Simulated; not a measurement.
This script for a single point in a Gaussian basis of CH5BFNO, SMILES COB(N)F with the DFT code, driven from Python holds a mistake.

The script, `energy_ch5bfno.py`:
```python
'''Single point of CH5BFNO.'''

from pathlib import Path
import warnings

import dft as az

SETTINGS = {
    'basis': 'def2-SVP',
    'functional': 'r2scan',
}

GEOMETRY = '''
C    -1.38930    0.18620   -0.60740
O    -0.59800   -0.88980   -0.47900
B     0.71960   -0.41260   -0.13140
N     1.21740   -0.26580    1.34220
F     1.71730   -0.12640   -1.17230
H    -1.53680    0.81110    0.33610
H    -2.42460   -0.12580   -0.88810
H    -1.05760    0.92040   -1.44710
H     1.98690   -0.86250    1.53780
H     1.44810    0.71430    1.51210
'''


def main() -> None:
    warnings.simplefilter('ignore', az.DeckWarning)

    geometry = az.Crystal.molecule()
    for line in GEOMETRY.strip().splitlines():
        symbol, *xyz = line.split()
        geometry = geometry.atom(symbol, [float(v) for v in xyz])

    calc = (
        geometry
        .basis(gaussian=SETTINGS['basis'])
        .functional(SETTINGS['functional'])
        .orbitals()
    )
    out = calc.run(threads=1, backend='cpu', runs_dir='runs')
    r = out.report

    print('reference energy %16.6f eV' % r['reference_energy_ev'])
    print('total energy     %16.6f eV' % r['free_energy_ev'])
    print('occupied orbitals outside the frozen core (up, down):', r['n_occupied'], ' frozen:', r['n_frozen'], ' virtual:', r['n_virtual'])

    field = r['mean_field']
    print('<S^2> =', round(abs(field['state']['spin_squared']), 4), ' all-electron relativity setting:', field['relativity'])
    print('passes:', field['passes'])
    if 'symmetry' in field:
        print('occupied orbitals by irrep:', field['symmetry']['occupied'])

    lines = Path(r['orbitals_path']).read_text().splitlines()
    field_of = lambda key: [line.split('=')[1].strip() for line in lines if line.startswith(key)]
    orbitals = [(27.211386 * float(e), s, float(n)) for e, s, n in zip(field_of('Ene='), field_of('Spin='), field_of('Occup='))]
    homo = max(e for e, _, n in orbitals if n > 0.5)
    lumo = min(e for e, _, n in orbitals if n < 0.5)
    for e, spin, n in sorted(orbitals):
        if homo - 15 < e < lumo + 5:
            print(f'{spin:6s} {e:10.3f} eV  occupation {n:.0f}')


if __name__ == '__main__':
    main()
```

```console
$ python energy_ch5bfno.py
Traceback (most recent call last):
  File "energy_ch5bfno.py", line 65, in <module>
    main()
    ~~~~^^
  File "energy_ch5bfno.py", line 37, in main
    .basis(gaussian=SETTINGS['basis'])
     ^^^^^
AttributeError: 'Crystal' object has no attribute 'basis'
$ echo $?
1
```

Why does it end like this?

The fault: settings are called on the crystal, without .calculation(). The correction:

```diff
--- before
+++ after
@@ -35,3 +35,3 @@
     calc = (
-        geometry
+        geometry.calculation()
         .basis(gaussian=SETTINGS['basis'])
```

With that change:

`python energy_ch5bfno.py` gives:
```text
reference energy     -8040.413339 eV
total energy         -8040.413339 eV
occupied orbitals outside the frozen core (up, down): [20, 20]  frozen: 0  virtual: [75, 75]
<S^2> = 0.0  all-electron relativity setting: none
passes: {'evaluations': 15, 'products': 12}
occupied orbitals by irrep: [{'A': 20}, {'A': 20}]
Alpha     -17.460 eV  occupation 2
Alpha     -13.906 eV  occupation 2
Alpha     -12.674 eV  occupation 2
Alpha     -12.511 eV  occupation 2
Alpha     -11.999 eV  occupation 2
Alpha     -11.723 eV  occupation 2
Alpha     -10.757 eV  occupation 2
Alpha     -10.198 eV  occupation 2
Alpha      -9.719 eV  occupation 2
Alpha      -8.143 eV  occupation 2
Alpha      -7.004 eV  occupation 2
Alpha      -6.223 eV  occupation 2
Alpha      -1.141 eV  occupation 0
Alpha       0.976 eV  occupation 0
Alpha       2.317 eV  occupation 0
Alpha       2.642 eV  occupation 0
Alpha       3.448 eV  occupation 0
```

Caveats:
- Total energies depend on the basis set; only differences at equal settings carry meaning.
- The geometry is a force-field or estimated start, not a minimum of this method, and the basis set is short of its limit.
- Alpha marks a spatial orbital of a restricted run, filled by both spins.
- Levels such as HOMO and LUMO are orbital energies: with these approximate functionals they aren't the ionisation energy and electron affinity, and their gap isn't the fundamental gap.
- It ran for 4.9 s on 1 thread of Arm Neoverse V1 (shared host), peak memory 0.19 GiB.
